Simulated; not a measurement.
# B15N16: the cost of one run

Program: development build. Level of theory: DFT, PBE, PAW hard, scalar-relativistic. These are calculated values, not measurements.

## Step 1: The system as given

It holds 15 B, 16 N; a = 10.016 Å, b = 10.016 Å, c = 15.000 Å, α = 90.00°, β = 90.00°, γ = 120.00°; 42.04 Å³ an atom; space group P-6m2.

## Step 2: Running it

The input, input.yaml:

```yaml
crystal:
  lattice:
    - [10.016, 0, 0]
    - [-5.008, 8.67411044, 0]
    - [0, 0, 15.0]
  atoms:
    - { symbol: B, position: [0.08333333, 0.16666667, 0.5] }
    - { symbol: B, position: [0.08333333, 0.41666667, 0.5] }
    - { symbol: B, position: [0.08333333, 0.66666667, 0.5] }
    - { symbol: B, position: [0.08333333, 0.91666667, 0.5] }
    - { symbol: B, position: [0.33333333, 0.16666667, 0.5] }
    - { symbol: B, position: [0.33333333, 0.66666667, 0.5] }
    - { symbol: B, position: [0.33333333, 0.91666667, 0.5] }
    - { symbol: B, position: [0.58333333, 0.16666667, 0.5] }
    - { symbol: B, position: [0.58333333, 0.41666667, 0.5] }
    - { symbol: B, position: [0.58333333, 0.66666667, 0.5] }
    - { symbol: B, position: [0.58333333, 0.91666667, 0.5] }
    - { symbol: B, position: [0.83333333, 0.16666667, 0.5] }
    - { symbol: B, position: [0.83333333, 0.41666667, 0.5] }
    - { symbol: B, position: [0.83333333, 0.66666667, 0.5] }
    - { symbol: B, position: [0.83333333, 0.91666667, 0.5] }
    - { symbol: "N", position: [0.16666667, 0.08333333, 0.5] }
    - { symbol: "N", position: [0.16666667, 0.33333333, 0.5], spin: 1.0 }
    - { symbol: "N", position: [0.16666667, 0.58333333, 0.5] }
    - { symbol: "N", position: [0.16666667, 0.83333333, 0.5] }
    - { symbol: "N", position: [0.41666667, 0.08333333, 0.5] }
    - { symbol: "N", position: [0.41666667, 0.33333333, 0.5], spin: 1.0 }
    - { symbol: "N", position: [0.41666667, 0.58333333, 0.5], spin: 1.0 }
    - { symbol: "N", position: [0.41666667, 0.83333333, 0.5] }
    - { symbol: "N", position: [0.66666667, 0.08333333, 0.5] }
    - { symbol: "N", position: [0.66666667, 0.33333333, 0.5] }
    - { symbol: "N", position: [0.66666667, 0.58333333, 0.5] }
    - { symbol: "N", position: [0.66666667, 0.83333333, 0.5] }
    - { symbol: "N", position: [0.91666667, 0.08333333, 0.5] }
    - { symbol: "N", position: [0.91666667, 0.33333333, 0.5] }
    - { symbol: "N", position: [0.91666667, 0.58333333, 0.5] }
    - { symbol: "N", position: [0.91666667, 0.83333333, 0.5] }
kpoints:
  mp_grid: { grid: [1, 1, 1], shift: [0, 0, 0] }
hamiltonian:
  xc: pbe
  pseudopotentials: { kind: paw }
magnetization:
  spin_polarized: true
scf:
  occupations: { method: fermi_dirac, width: "0.01 eV" }
  lower_state_search: standard
output:
  dos: { projected: true }
```

Started as:

```
dft run input.yaml --threads 8 --max-ram=48GiB --events-out ev
```

**Question.** How long does this run take on 1 × NVIDIA GB300 with 8 threads of Arm Neoverse V2 (Grace), shared host, and how much memory does it need?

About 21 s, with a peak of 2.2 GiB on the host and 4.8 GiB on a GPU.
